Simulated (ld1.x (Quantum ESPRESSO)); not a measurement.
# Pseudopotential generation for gadolinium: TM, PBEsol

Do these settings give a usable potential? It is generated, then checked for transferability, scattering, ghosts and hardness.

Program: ld1.x (Quantum ESPRESSO) 7.5. Reference atom: PBEsol, scalar-relativistic, spherical and spin-unpolarised. All values are calculated.

## Step 1: Starting point

The settings as typed:

```
element                 : gadolinium (Gd, Z = 64)
type                    : norm-conserving Troullier–Martins (Kleinman–Bylander form)
frozen core             : [Xe]
valence charge          : 10
reference configuration : 4f7 5d1 6s2 6p0
partial waves           : 6s (bound): rc 2.50 bohr; 6p (bound, empty): rc 3.75 bohr; 4f (bound): rc 1.10 bohr; 5d (bound): rc 2.70 bohr
local potential         : the d channel
core correction         : a·sin(br)/r model core inside 0.65 bohr
```

The outer shells as boxes (Hund's rule for the drawing; the calculation is spin-unpolarised):

```
[Xe] core
4f [↑ ][↑ ][↑ ][↑ ][↑ ][↑ ][↑ ]
5d [↑ ][  ][  ][  ][  ]
6s [↑↓]
6p [  ][  ][  ]
```

An earlier all-electron run gives the scale for the radii.

All-electron outer shells of the reference configuration (PBEsol, scalar-relativistic, ld1.x):

```
shell  level (eV)  outermost node (bohr)  outermost maximum (bohr)
   5s      -49.77                   0.65                      1.20
   5p      -27.28                   0.70                      1.35
   4f       -8.73                      –                      0.56
   6s       -4.15                   1.60                      3.37
   5d       -2.56                   0.79                      1.97
   6p       -1.31                   1.92                      4.55
```

## Step 2: Generating the potential

Contents of Gd.in:

```
 &input
   title='Gd', zed=64., rel=1, dft='PBESOL', iswitch=3,
   config='[Xe] 4f7 5d1 6s2 6p0',
   nld=4, rlderiv=4.05, eminld=-3.0, emaxld=5.0, deld=0.02
 /
 &inputp
   pseudotype=2, tm=.true., lloc=2,
   nlcc=.true., rcore=0.65,
   file_pseudopw='Gd.UPF', file_wfcaegen='ae.wfc', file_wfcncgen='nc.wfc', file_beta='beta', file_chi='chi'
 /
4
6S  1  0   2.00   0.00  2.50  2.50  0.0
6P  2  1   0.00   0.00  3.75  3.75  0.0
4F  4  3   7.00   0.00  1.10  1.10  0.0
5D  3  2   1.00   0.00  2.70  2.70  0.0
 &test
   configts(1)='4f7 5d1 6s2 6p0'
 /
```

On the command line:

```sh
$ ld1.x < Gd.in > Gd.out
```

The output, Gd.out (without the banner and most projector matrices):

```text
     Program LD1 v.7.5
     --------------------------- All-electron run ----------------------------

     Gd
     scalar relativistic calculation

     atomic number is 64.00
     dft =PBESOL   lsd =0 sic =0 latt =0  beta=0.20 tr2=1.0E-14
     Exchange-correlation= PBESOL
                           (   1   4  10   8   0   0   0)
     mesh =1263 r(mesh) = 101.10069 a.u. xmin = -7.00 dx = 0.01250
     1 Ry =  13.60569312 eV, c = 137.03599908

     n l     nl                  e(Ry)          e(Ha)          e(eV)
     1 0     1S 1( 2.00)     -3681.1082     -1840.5541    -50084.0283
     2 0     2S 1( 2.00)      -607.8238      -303.9119     -8269.8645
     2 1     2P 1( 6.00)      -540.9448      -270.4724     -7359.9289
     3 0     3S 1( 2.00)      -134.7338       -67.3669     -1833.1461
     3 1     3P 1( 6.00)      -114.0191       -57.0095     -1551.3088
     4 0     4S 1( 2.00)       -27.1206       -13.5603      -368.9943
     4 1     4P 1( 6.00)       -20.2917       -10.1458      -276.0820
     3 2     3D 1(10.00)       -86.6671       -43.3336     -1179.1664
     5 0     5S 1( 2.00)        -3.6577        -1.8288       -49.7655
     5 1     5P 1( 6.00)        -2.0047        -1.0023       -27.2750
     4 2     4D 1(10.00)       -10.8480        -5.4240      -147.5952
     4 3     4F 1( 7.00)        -0.6418        -0.3209        -8.7323
     5 2     5D 1( 1.00)        -0.1878        -0.0939        -2.5545
     6 0     6S 1( 2.00)        -0.3049        -0.1525        -4.1484
     6 1     6P 1( 0.00)        -0.0966        -0.0483        -1.3144

     final scf error:  9.2E-15 reached in  33 iterations

     Etot =  -22534.555288 Ry,  -11267.277644 Ha, -306598.243909 eV

     Ekin =   24197.859601 Ry,   12098.929801 Ha,  329228.651965 eV
     Encl =  -54979.479472 Ry,  -27489.739736 Ha, -748033.925757 eV
     Eh   =    8736.374038 Ry,    4368.187019 Ha,  118864.424166 eV
     Exc  =    -489.309455 Ry,    -244.654727 Ha,   -6657.394283 eV

     normalization and overlap integrals

     s(1S/1S) =  1.000000  <r> =   0.0219  <r2> =    0.0007  r(max) =   0.0140
     s(2S/2S) =  1.000000  <r> =   0.0933  <r2> =    0.0103  r(max) =   0.0794
     s(2P/2P) =  1.000000  <r> =   0.0824  <r2> =    0.0083  r(max) =   0.0642
     s(3S/3S) =  1.000000  <r> =   0.2445  <r2> =    0.0683  r(max) =   0.2239
     s(3P/3P) =  1.000000  <r> =   0.2431  <r2> =    0.0685  r(max) =   0.2212
     s(4S/4S) =  1.000000  <r> =   0.5529  <r2> =    0.3451  r(max) =   0.5174
     s(4P/4P) =  1.000000  <r> =   0.5853  <r2> =    0.3896  r(max) =   0.5372
     s(3D/3D) =  1.000000  <r> =   0.2212  <r2> =    0.0575  r(max) =   0.1811
     s(5S/5S) =  1.000000  <r> =   1.3320  <r2> =    1.9961  r(max) =   1.1956
     s(5P/5P) =  1.000000  <r> =   1.5610  <r2> =    2.7705  r(max) =   1.3547
     s(4D/4D) =  1.000000  <r> =   0.6361  <r2> =    0.4694  r(max) =   0.5577
     s(4F/4F) =  1.000000  <r> =   0.8660  <r2> =    0.9897  r(max) =   0.5647
     s(5D/5D) =  1.000000  <r> =   2.8391  <r2> =    9.9858  r(max) =   1.9711
     s(6S/6S) =  1.000000  <r> =   3.9712  <r2> =   17.9125  r(max) =   3.3741
     s(6P/6P) =  1.000000  <r> =   5.5753  <r2> =   35.9320  r(max) =   4.5545

     ------------------------ End of All-electron run ------------------------

     --------------------- Generating NC pseudopotential ---------------------

      Generating local pot.: lloc=2, matching radius rcloc =   2.7000

      Computing core charge for nlcc:

       r > 0.66 : true rho core
       r < 0.66 : rho core = a sin(br)/r    a=  77.53  b=   3.75

      Integrated core pseudo-charge :  28.36

      Wfc   6S  rcut= 2.500  Using Troullier-Martins method

      Wfc   6P  rcut= 3.729  Using Troullier-Martins method

      Wfc   4F  rcut= 1.095  Using Troullier-Martins method

     ------------------- End of pseudopotential generation -------------------

     [... the all-electron block is printed once more ...]


     Computing logarithmic derivative in   4.04462
     Computing logarithmic derivative in   4.04462
     Computing the partial wave expansion
     R is outside the sphere for l=    0 j= 0.00
     R is outside the sphere for l=    1 j= 0.00
       no projector for channel:   2
     R is outside the sphere for l=    3 j= 0.00

     ---------------------- Testing the pseudopotential ----------------------

     Gd
     scalar relativistic calculation

     atomic number is 64.00   valence charge is 10.00
     dft =PBESOL   lsd =0 sic =0 latt =0  beta=0.20 tr2=1.0E-14
     mesh =1263 r(mesh) = 101.10069 xmin = -7.00 dx = 0.01250

     n l     nl             e AE (Ry)        e PS (Ry)    De AE-PS (Ry)
     4 3     4F   1( 7.00)       -0.64181       -0.64178       -0.00004
     3 2     5D   1( 1.00)       -0.18776       -0.18776        0.00000
     1 0     6S   1( 2.00)       -0.30490       -0.30490       -0.00000
     2 1     6P   1( 0.00)       -0.09660       -0.09660       -0.00000

     eps = 1.4E-15  iter =  6

     Etot =  -22534.555288 Ry,  -11267.277644 Ha, -306598.243909 eV
     Etotps =  -145.924019 Ry,     -72.962009 Ha,   -1985.397416 eV

     Ekin =     229.050286 Ry,     114.525143 Ha,    3116.387907 eV
     Encl =    -158.720977 Ry,     -79.360489 Ha,   -2159.508910 eV
     Ehrt =      67.974383 Ry,      33.987192 Ha,     924.838597 eV
     Ecxc =     -97.770865 Ry,     -48.885432 Ha,   -1330.240384 eV
     (Ecc =     -73.760643 Ry,     -36.880322 Ha,   -1003.564674 eV)
     Epseu=    -186.456846 Ry,     -93.228423 Ha,   -2536.874626 eV

     ---------------------- End of pseudopotential test ----------------------
```

It took 2.1 s on 1 thread of Neoverse-V2, shared host. (Generation and the later configuration tests together.)

Partial waves on a coarse radial grid (AE all-electron, PS pseudo):

```csv
r (bohr),4f AE,4f PS,5d AE,5d PS
0.188,0.3438,0.0951,0.1316,0.0034
0.375,0.9157,0.7393,-0.2026,0.0257
0.562,1.0838,1.2031,-0.2344,0.0790
0.750,1.0057,1.0660,-0.0483,0.1649
0.938,0.8554,0.8581,0.1705,0.2730
1.125,0.7047,0.7047,0.3495,0.3849
1.312,0.5731,0.5731,0.4764,0.4833
1.500,0.4633,0.4633,0.5572,0.5568
1.688,0.3742,0.3742,0.6014,0.6011
1.875,0.3029,0.3029,0.6191,0.6197
2.062,0.2458,0.2458,0.6188,0.6194
2.250,0.1999,0.1999,0.6066,0.6068
2.438,0.1632,0.1632,0.5869,0.5870
2.625,0.1340,0.1340,0.5631,0.5631
2.812,0.1104,0.1104,0.5370,0.5370
3.000,0.0913,0.0913,0.5098,0.5098
3.188,0.0758,0.0758,0.4824,0.4824
3.375,0.0632,0.0632,0.4553,0.4553
3.562,0.0529,0.0529,0.4287,0.4287
3.750,0.0443,0.0443,0.4027,0.4027
3.938,0.0372,0.0372,0.3775,0.3775
4.125,0.0313,0.0313,0.3533,0.3533
4.312,0.0264,0.0264,0.3301,0.3301
4.500,0.0222,0.0222,0.3077,0.3077
4.688,0.0188,0.0188,0.2864,0.2864
4.875,0.0159,0.0159,0.2663,0.2663
```

## Step 3: Testing the new file in other configurations

Contents of Gd.test.in:

```
 &input
   title='Gd', zed=64., rel=1, dft='PBESOL', iswitch=2,
   config='[Xe] 4f7 5d1 6s2 6p0'
 /
 &test
   file_pseudo='Gd.UPF', nconf=8,
   configts(1)='4f7 5d1 6s2 6p0',
   configts(2)='4f7 5d1 6s1 6p0',
   configts(3)='4f7 5d1 6s0 6p0',
   configts(4)='4f7 5d0 6s0 6p0',
   configts(5)='4f7 5d1 6s1 6p1',
   configts(6)='4f7 5d1.5 6s1.5 6p0',
   configts(7)='4f7 5d1 6s0 6p1',
   configts(8)='4f6 5d2 6s1 6p0'
 /
```

On the command line:

```sh
$ ld1.x < Gd.test.in > Gd.test.out
```

Gd.test.out, the pseudopotential blocks, each with the warnings that came before it:

```text
     BEWARE! Errors in PS-KS equations
     ---------------------- Testing the pseudopotential ----------------------

     Gd
     scalar relativistic calculation

     atomic number is 64.00   valence charge is 10.00
     dft =PBESOL   lsd =0 sic =0 latt =0  beta=0.20 tr2=1.0E-14
     mesh =1263 r(mesh) = 101.10069 xmin = -7.00 dx = 0.01250

     n l     nl             e AE (Ry)        e PS (Ry)    De AE-PS (Ry)
     4 3     4F   1( 7.00)       -0.64181       -0.64178       -0.00004
     3 2     5D   1( 1.00)       -0.18776       -0.18776        0.00000
     1 0     6S   1( 2.00)       -0.30490       -0.30490       -0.00000
     2 1     6P   1( 0.00)       -0.09660       -0.09660       -0.00000

     eps = 6.9E-15  iter =  8

     Etot =  -22534.555288 Ry,  -11267.277644 Ha, -306598.243910 eV
     Etotps =  -145.924020 Ry,     -72.962010 Ha,   -1985.397436 eV

     Ekin =     229.050285 Ry,     114.525143 Ha,    3116.387891 eV
     Encl =    -158.720978 Ry,     -79.360489 Ha,   -2159.508920 eV
     Ehrt =      67.974384 Ry,      33.987192 Ha,     924.838604 eV
     Ecxc =     -97.770865 Ry,     -48.885433 Ha,   -1330.240386 eV
     (Ecc =     -73.760643 Ry,     -36.880322 Ha,   -1003.564674 eV)
     Epseu=    -186.456846 Ry,     -93.228423 Ha,   -2536.874624 eV

     ---------------------- End of pseudopotential test ----------------------

     Warning: n=2, l=1 expected 0 nodes, found 1
     ---------------------- Testing the pseudopotential ----------------------

     Gd
     [...]
     n l     nl             e AE (Ry)        e PS (Ry)    De AE-PS (Ry)
     4 3     4F   1( 7.00)       -1.10870       -1.11266        0.00396
     3 2     5D   1( 1.00)       -0.61987       -0.62175        0.00188
     1 0     6S   1( 1.00)       -0.68328       -0.68439        0.00112
     2 1     6P   1( 0.00)       -0.41955       -0.53646        0.11690  !

     eps = 8.1E-15  iter =  9

     Etot =  -22534.064788 Ry,  -11267.032394 Ha, -306591.570324 eV
     Etotps =  -145.432944 Ry,     -72.716472 Ha,   -1978.716012 eV
     dEtot_ae =       0.490500 Ry
     dEtot_ps =       0.491076 Ry,   Delta E=      -0.000576 Ry

     [...]
     ---------------------- End of pseudopotential test ----------------------

     ---------------------- Testing the pseudopotential ----------------------

     Gd
     [...]
     n l     nl             e AE (Ry)        e PS (Ry)    De AE-PS (Ry)
     4 3     4F   1( 7.00)       -1.65336       -1.66447        0.01111  !
     3 2     5D   1( 1.00)       -1.11266       -1.12004        0.00738  !
     1 0     6S   1( 0.00)       -1.09309       -1.09744        0.00435
     2 1     6P   1( 0.00)       -0.77495       -0.77495        0.00000

     eps = 3.0E-15  iter =  7

     Etot =  -22533.179447 Ry,  -11266.589724 Ha, -306579.524642 eV
     Etotps =  -144.544814 Ry,     -72.272407 Ha,   -1966.632382 eV
     dEtot_ae =       1.375841 Ry
     dEtot_ps =       1.379206 Ry,   Delta E=      -0.003365 Ry

     [...]
     ---------------------- End of pseudopotential test ----------------------

     Warning: n=4, l=3 expected 0 nodes, found 1
     ---------------------- Testing the pseudopotential ----------------------

     Gd
     [...]
     n l     nl             e AE (Ry)        e PS (Ry)    De AE-PS (Ry)
     4 3     4F   1( 7.00)       -2.48022       -2.55527        0.07505  !
     3 2     5D   1( 0.00)       -1.81129       -1.85264        0.04136  !
     1 0     6S   1( 0.00)       -1.64208       -1.66071        0.01864  !
     2 1     6P   1( 0.00)       -1.24755       -1.24755        0.00000

     eps = 3.2E-17  iter =  7

     Etot =  -22531.724731 Ry,  -11265.862365 Ha, -306559.732218 eV
     Etotps =  -143.067460 Ry,     -71.533730 Ha,   -1946.531950 eV
     dEtot_ae =       2.830557 Ry
     dEtot_ps =       2.856560 Ry,   Delta E=      -0.026003 Ry

     [...]
     ---------------------- End of pseudopotential test ----------------------

     BEWARE! Errors in PS-KS equations
     ---------------------- Testing the pseudopotential ----------------------

     Gd
     [...]
     n l     nl             e AE (Ry)        e PS (Ry)    De AE-PS (Ry)
     4 3     4F   1( 7.00)       -0.73748       -1.11266        0.37518  !
     3 2     5D   1( 1.00)       -0.26261       -0.62175        0.35914  !
     1 0     6S   1( 1.00)       -0.35865       -0.68439        0.32574  !
     2 1     6P   1( 1.00)       -0.14083       -0.17048        0.02965  !

     eps = 9.3E-15  iter = 80

     Etot =  -22534.342241 Ry,  -11267.171120 Ha, -306595.345254 eV
     Etotps =  -145.603420 Ry,     -72.801710 Ha,   -1981.035449 eV
     dEtot_ae =       0.213047 Ry
     dEtot_ps =       0.320600 Ry,   Delta E=      -0.107553 Ry

     [...]
     ---------------------- End of pseudopotential test ----------------------

     ---------------------- Testing the pseudopotential ----------------------

     Gd
     [...]
     n l     nl             e AE (Ry)        e PS (Ry)    De AE-PS (Ry)
     4 3     4F   1( 7.00)       -0.58518       -0.57528       -0.00990  !
     3 2     5D   1( 1.50)       -0.15565       -0.15376       -0.00189
     1 0     6S   1( 1.50)       -0.28673       -0.28701        0.00029
     2 1     6P   1( 0.00)       -0.08809       -0.08882        0.00073

     eps = 4.5E-15  iter = 10

     Etot =  -22534.493187 Ry,  -11267.246593 Ha, -306597.398981 eV
     Etotps =  -145.861242 Ry,     -72.930621 Ha,   -1984.543295 eV
     dEtot_ae =       0.062101 Ry
     dEtot_ps =       0.062778 Ry,   Delta E=      -0.000677 Ry

     [...]
     ---------------------- End of pseudopotential test ----------------------

     BEWARE! Errors in PS-KS equations
     ---------------------- Testing the pseudopotential ----------------------

     Gd
     [...]
     n l     nl             e AE (Ry)        e PS (Ry)    De AE-PS (Ry)
     4 3     4F   1( 7.00)       -1.20104       -1.66447        0.46343  !
     3 2     5D   1( 1.00)       -0.69063       -1.12004        0.42941  !
     1 0     6S   1( 0.00)       -0.73326       -0.95324        0.21998  !
     2 1     6P   1( 1.00)       -0.46839       -0.46839        0.00000

     eps = 5.8E-15  iter = 36

     Etot =  -22533.800464 Ry,  -11266.900232 Ha, -306587.974014 eV
     Etotps =  -145.013201 Ry,     -72.506601 Ha,   -1973.005113 eV
     dEtot_ae =       0.754823 Ry
     dEtot_ps =       0.910819 Ry,   Delta E=      -0.155995 Ry

     [...]
     ---------------------- End of pseudopotential test ----------------------

     ---------------------- Testing the pseudopotential ----------------------

     Gd
     [...]
     n l     nl             e AE (Ry)        e PS (Ry)    De AE-PS (Ry)
     4 3     4F   1( 6.00)       -1.60250       -1.82226        0.21976  !
     3 2     5D   1( 2.00)       -0.71768       -0.74772        0.03005  !
     1 0     6S   1( 1.00)       -0.72141       -0.71906       -0.00234
     2 1     6P   1( 0.00)       -0.43871       -0.43871        0.00000

     eps = 9.5E-15  iter = 11

     Etot =  -22533.379338 Ry,  -11266.689669 Ha, -306582.244291 eV
     Etotps =  -144.659131 Ry,     -72.329565 Ha,   -1968.187737 eV
     dEtot_ae =       1.175950 Ry
     dEtot_ps =       1.264890 Ry,   Delta E=      -0.088939 Ry

     [...]
     ---------------------- End of pseudopotential test ----------------------
```

2 tests gave no usable energy difference (4f7 5d1 6s1 6p1; 4f7 5d1 6s0 6p1).

Energies count from the reference configuration 4f7 5d1 6s2 6p0; the error is all-electron less pseudo. A star marks tests that logged a warning.

| valence configuration | charge | ΔE all-electron (eV) | error AE − PS (meV) |
| --- | --- | --- | --- |
| 4f7 5d1 6s1 6p0 * | +1 | 6.674 | -7.8 |
| 4f7 5d1 6s0 6p0 | +2 | 18.719 | -46 |
| 4f7 5d0 6s0 6p0 * | +3 | 38.512 | -354 |
| 4f7 5d1.5 6s1.5 6p0 | 0 | 0.845 | -9.2 |
| 4f6 5d2 6s1 6p0 | +1 | 16.000 | -1210 |

## Step 4: Logarithmic derivatives

Taken from the files of the generation run. The phase is arctan(r·u′/u) with u = r·R, unwrapped, with energies in Ry. A pole is an energy at which the radial function vanishes at the test radius. The pseudo phase is shifted by a multiple of π to meet the all-electron one at the reference energy. Levels narrower than the energy grid can be missing from the poles. The last column is the largest difference on the grid between −1 and +1 Ry.

| channel | radius (bohr) | reference (Ry) | poles AE | poles PS | window around the reference with phases within 0.05 rad (Ry) | largest difference near zero (rad) |
| --- | --- | --- | --- | --- | --- | --- |
| s | 4.04 | -0.30 | 0.40, 4.06 | -1.54, 0.41, 3.50 | -1.5 to 1.8 | 0.005 |
| p | 4.04 | -0.10 | -1.99, 1.12 | -0.23, 1.17, 4.40 | -0.2 to 2.3 | 3.130 |
| d | 4.04 | -0.19 | 0.00, 2.50 | 0.00, 2.48 | below 3.9 | 0.005 |
| f | 4.04 | -0.64 | -0.64, 1.75, 4.67 | -0.64, 1.82 | below 0.7 | 0.068 |

Phases (rad) along the scan:

| E (Ry) | p AE | p PS | s AE | s PS |
| --- | --- | --- | --- | --- |
| -3.00 | 1.417 | 1.419 | 1.414 | 4.554 |
| -2.52 | 1.398 | 1.402 | 1.395 | 4.536 |
| -2.04 | 1.263 | 1.380 | 1.369 | 4.507 |
| -1.56 | -1.784 | 1.346 | 1.324 | 2.913 |
| -1.08 | -1.844 | 1.287 | 1.228 | 1.233 |
| -0.60 | -1.977 | 1.149 | 0.819 | 0.823 |
| -0.12 | -2.604 | -2.603 | -1.208 | -1.206 |
| 0.36 | -4.334 | -4.309 | -1.557 | -1.554 |
| 0.84 | -4.641 | -4.627 | -1.683 | -1.678 |
| 1.32 | -4.753 | -4.744 | -1.825 | -1.818 |
| 1.80 | -4.845 | -4.842 | -2.306 | -2.330 |
| 2.28 | -5.002 | -5.038 | -4.151 | -4.250 |
| 2.76 | -5.816 | -6.683 | -4.522 | -4.571 |
| 3.24 | -7.468 | -7.635 | -4.628 | -4.673 |
| 3.72 | -7.702 | -7.772 | -4.683 | -4.744 |
| 4.20 | -7.783 | -7.834 | -4.723 | -4.838 |
| 4.68 | -7.829 | -7.879 | -4.760 | -5.293 |

## Step 5: Cutoff and ghost test in a Bessel basis

This step uses the generator's waves and projectors in a separate script. Basis: spherical Bessel functions vanishing at 20 bohr, q² up to the cutoff; potential fixed at the reference.

All-electron valence levels (Ry): 6s -0.3049, 6p -0.0966, 4f -0.6418, 5d -0.1878. The lowest levels of each channel (Ry) by cutoff; the last column sums, over occupied levels, occupation times the distance from the level at 400 Ry. A positive value at high cutoff is not a bound level.

```
cutoff (Ry)     s #1     s #2     p #1     p #2     f #1     d #1  Σ f·Δε (mRy)
          8  -1.2286  -0.2916  -0.0965   0.0326   0.0975  -0.1346        5253.2
         18  -1.5534  -0.3040  -0.2334  -0.0966   0.0975  -0.1873        5175.7
         35  -1.5558  -0.3047  -0.2361  -0.0966   0.0975  -0.1878        5173.7
         55  -1.5563  -0.3049  -0.2362  -0.0966   0.0975  -0.1878        5173.4
         90  -1.5564  -0.3049  -0.2362  -0.0966   0.0975  -0.1878        5173.3
        140  -1.5564  -0.3049  -0.2362  -0.0966   0.0974  -0.1878        5172.2
        230  -1.5564  -0.3049  -0.2362  -0.0966  -0.6208  -0.1878         145.3
        300  -1.5564  -0.3049  -0.2362  -0.0966  -0.6412  -0.1878           2.5
        400  -1.5564  -0.3049  -0.2362  -0.0966  -0.6415  -0.1878           0.0
```

The sum stays within 10 mRy from 300 Ry and within 1 mRy only somewhere over 300 Ry. The sum leaves out empty levels, which can need more. Ghost test: ghost states, bound below the all-electron valence or empty levels of the same l: s at -21.2 eV, p at -3.2 eV.

## Step 6: What came out

| quantity | value |
| --- | --- |
| cutoffs for 10 and 1 mRy, occupied levels | 300 Ry and over 300 Ry |
| bound ghosts | s at -21.18 eV, p at -3.21 eV |
| largest test error (AE − PS) | -1210 meV, for 4f6 5d2 6s1 6p0 (2 tests unsolved) |
| largest phase difference near zero energy, channels read | 3.130 rad |

**Reading.** A bound ghost (s, p) makes it unfit for use: electrons can fall into a state that the atom doesn't have. By total energies transferability is poor: the largest error is 1210 meV on 16.0 eV, for 4f6 5d2 6s1 6p0. Of the tests 2 gave no usable energy difference, which is a warning in itself. By its cutoff, 300 Ry for the looser tolerance, it is very hard. The tighter tolerance needs over 300 Ry, and converged work needs a cutoff nearer that. The slowest occupied level is 4f: taken alone it needs 300 Ry to come within 1 mRy, against 18 Ry for 6s. Of the channels read, p scatters worst near zero energy, by up to 3.13 rad. A step near π is an extra or missing state, not a misfit of shape. The pseudo curves have poles with no partner nearby in the atom's: s at -1.54 Ry, p at -0.23 Ry. These are tests on the free atom; a crystal test is still owed.
